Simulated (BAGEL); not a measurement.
# One shape, several levels: triplet TiO2

Wanted: a comparison of 4 runs (UHF/STO-3G, UHF/3-21G, ROHF/6-31G*, UHF/6-31G*) of triplet TiO2. 

The results are computed with BAGEL 1.2.2.

1 further run of the same task is left out (it didn't finish).

## 1. The system as given

The species is TiO2 (3 atoms), meant as a triplet with charge 0. SMILES of the parent species: `[O]=[Ti]=[O]`. The shape is that of a PBE0-D4/def2-TZVP optimisation. That shape belongs to the parent species and isn't relaxed for this state.

Bond lengths: O1–Ti2 1.628 Å, Ti2–O3 1.628 Å. Angles: O1–Ti2–O3 111.8°.

## 2. The energy at UHF/STO-3G (density fitting with qzvpp-jkfit) (run 1)

File input.json:

```json
{ "bagel" : [

{
  "title" : "molecule",
  "basis" : "sto-3g",
  "df_basis" : "qzvpp-jkfit",
  "angstrom" : true,
  "geometry" : [
    { "atom" : "O", "xyz" : [    0.921000,    0.928800,    0.444600 ] },
    { "atom" : "Ti", "xyz" : [    0.135000,   -0.492000,    0.331600 ] },
    { "atom" : "O", "xyz" : [   -1.056100,   -0.436800,   -0.776200 ] }
  ]
},
{
  "title" : "uhf",
  "nopen" : 2
},
{
  "title" : "print",
  "file" : "orbitals.molden",
  "orbitals" : true
}

]}
```

Command:

```sh
$ BAGEL_NUM_THREADS=1 BAGEL input.json > input.out
```

What it wrote:

```text
* using 1 threads per process

  ===============================================================
  ===============================================================

  *** Geometry ***

  { "atom" : "O", "xyz" : [      1.740438,      1.755178,      0.840172 ] },
  { "atom" : "Ti", "xyz" : [      0.255113,     -0.929745,      0.626633 ] },
  { "atom" : "O", "xyz" : [     -1.995740,     -0.825432,     -1.466805 ] },

  Number of auxiliary basis functions:      418

  Since a DF basis is specified, we compute 2- and 3-index integrals:
    o Being stored without compression. Storage requirement is 0.003 GB

  Number of basis functions:       28
  Number of electrons      :       38

    * METHOD: MOLECULE                             0.12

  *** Open-shell HF ***

  === Nuclear Repulsion ===
   127.0099190101

      * DIIS with orbital gradients will be used.

  === UHF iteration (sto-3g) ===
      0       -987.21403404          0.06271291           0.02
      1       -987.28058515          0.06939854           0.02
      2       -987.38170278          0.04166232           0.02
      3       -987.46840758          0.00309609           0.02
      4       -987.47228702          0.00188423           0.02
      5       -987.47506303          0.00120830           0.02
[... 39 lines of this table left out ...]
     45       -987.47753449          0.00000001           0.02
     46       -987.47753449          0.00000001           0.02
    * SCF iteration converged.

    * S^2 (UHF) is 2.1636

    * Permanent dipole moment:
           (   -0.249306,     0.869336,    -0.595669) a.u.

    * METHOD: UHF                                  1.14

    * METHOD: PRINT                                0.00

  ===============================================================
```

Run time: 1.4 s. Hardware: 1 thread of Arm Neoverse V1, shared host; peak memory 0.08 GiB.

## 3. A single-point energy at UHF/3-21G (density fitting with qzvpp-jkfit) (run 2)

Changes to input.json since step 2:

```diff
@@ -4,3 +4,3 @@
   "title" : "molecule",
-  "basis" : "sto-3g",
+  "basis" : "3-21g",
   "df_basis" : "qzvpp-jkfit",
@@ -13,11 +13,4 @@
 },
-{
-  "title" : "uhf",
-  "nopen" : 2
-},
-{
-  "title" : "print",
-  "file" : "orbitals.molden",
-  "orbitals" : true
-}
+{ "title" : "uhf", "nopen" : 2 },
+{ "title" : "print", "file" : "orbitals.molden", "orbitals" : true }
```

Command:

```sh
$ BAGEL_NUM_THREADS=1 BAGEL input.json > input.out
```

What it wrote:

```text
* using 1 threads per process

  ===============================================================
  ===============================================================

  *** Geometry ***

  { "atom" : "O", "xyz" : [      1.740438,      1.755178,      0.840172 ] },
  { "atom" : "Ti", "xyz" : [      0.255113,     -0.929745,      0.626633 ] },
  { "atom" : "O", "xyz" : [     -1.995740,     -0.825432,     -1.466805 ] },

  Number of auxiliary basis functions:      418

  Since a DF basis is specified, we compute 2- and 3-index integrals:
    o Being stored without compression. Storage requirement is 0.007 GB

  Number of basis functions:       45
  Number of electrons      :       38

    * METHOD: MOLECULE                             0.12

  *** Open-shell HF ***

  === Nuclear Repulsion ===
   127.0099190101

      * DIIS with orbital gradients will be used.

  === UHF iteration (3-21g) ===
      0       -992.52682857          0.09779861           0.04
      1       -990.49373140          0.33463636           0.04
      2       -990.69929486          0.20223347           0.04
      3       -992.79160270          0.09812564           0.04
      4       -993.08204923          0.01535983           0.04
      5       -993.10071436          0.00402107           0.04
[... 34 lines of this table left out ...]
     40       -993.11469148          0.00000001           0.04
     41       -993.11469148          0.00000001           0.04
    * SCF iteration converged.

    * S^2 (UHF) is 2.3664

    * Permanent dipole moment:
           (   -0.162381,     0.591643,    -0.398757) a.u.

    * METHOD: UHF                                  1.76

    * METHOD: PRINT                                0.01

  ===============================================================
```

It took 2 s on 1 thread of Arm Neoverse V1, shared host; peak memory 0.08 GiB.

Run 3 isn't shown in full; the table further down has it.

## 4. A single-point energy at UHF/6-31G(d) (density fitting with qzvpp-jkfit, spherical functions) (run 4)

File input.json:

```json
{ "bagel": [

{
  "title": "molecule",
  "basis": "6-31gs.json",
  "df_basis": "qzvpp-jkfit",
  "angstrom": "true",
  "geometry": [
    { "atom": "O", "xyz": [       0.921000,       0.928800,       0.444600 ] },
    { "atom": "Ti", "xyz": [       0.135000,      -0.492000,       0.331600 ] },
    { "atom": "O", "xyz": [      -1.056100,      -0.436800,      -0.776200 ] }
  ]
},

{
  "title": "uhf",
  "nopen": 2
},

{
  "title": "print",
  "file": "orbitals.molden",
  "orbitals": "true"
}

]}
```

The basis set 6-31G* is read from a file made from the Basis Set Exchange's data (not shown).

Command:

```sh
$ BAGEL_NUM_THREADS=1 BAGEL input.json > input.out
```

What it wrote:

```text
* using 1 threads per process

  ===============================================================
  ===============================================================

  *** Geometry ***

  { "atom" : "O", "xyz" : [      1.740438,      1.755178,      0.840172 ] },
  { "atom" : "Ti", "xyz" : [      0.255113,     -0.929745,      0.626633 ] },
  { "atom" : "O", "xyz" : [     -1.995740,     -0.825432,     -1.466805 ] },

  Number of auxiliary basis functions:      418

  Since a DF basis is specified, we compute 2- and 3-index integrals:
    o Being stored without compression. Storage requirement is 0.013 GB

  Number of basis functions:       62
  Number of electrons      :       38

    * METHOD: MOLECULE                             0.17

  *** Open-shell HF ***

  === Nuclear Repulsion ===
   127.0099190101

      * DIIS with orbital gradients will be used.

  === UHF iteration (6-31gs.json) ===
      0       -997.33244387          0.07818990           0.06
      1       -995.12064626          0.25115772           0.06
      2       -994.95220395          0.17022726           0.05
      3       -997.67393000          0.07016941           0.05
      4       -997.96907883          0.00887192           0.06
      5       -997.98396471          0.00301560           0.06
[... 36 lines of this table left out ...]
     42       -998.00134145          0.00000001           0.06
     43       -998.00134145          0.00000001           0.06
    * SCF iteration converged.

    * S^2 (UHF) is 2.3411

    * Permanent dipole moment:
           (   -0.218501,     0.795832,    -0.536450) a.u.

    * METHOD: UHF                                  2.65

    * METHOD: PRINT                                0.01

  ===============================================================
```

It took 3 s on 1 thread of Arm Neoverse V1, shared host; peak memory 0.082 GiB.

## 5. The series

| run | level | energy (Eh) | dipole moment (D) | ⟨S²⟩ | wall time |
| --- | --- | --- | --- | --- | --- |
| 1 | UHF/STO-3G (density fitting with qzvpp-jkfit) | -987.477534 | 2.75 | 2.164 | 1.4 s |
| 2 | UHF/3-21G (density fitting with qzvpp-jkfit) | -993.114691 | 1.86 | 2.366 | 2 s |
| 3 | ROHF/6-31G* (density fitting with qzvpp-jkfit, spherical functions) | -997.961767 | 3.59 | 2.000 | 6 s |
| 4 | UHF/6-31G* (density fitting with qzvpp-jkfit, spherical functions) | -998.001341 | 2.50 | 2.341 | 3 s |

## 6. Summary of results

| quantity | value |
| --- | --- |
| run 4: total energy | -998.00134 Eh |
| run 4: dipole moment | 2.50 D |
| run 4: ⟨S²⟩ | 2.341 |

**Reading.** The dipole moment (its size) runs from 1.86 D (UHF/3-21G) to 3.59 D (ROHF/6-31G*). The two ends differ in method and basis. In run 1 the basis is minimal, so the values are rough. Spin contamination of the reference: run 2 ⟨S²⟩ = 2.37, run 4 ⟨S²⟩ = 2.34, run 1 ⟨S²⟩ = 2.16. All runs together took 12 s, the longest 6 s.
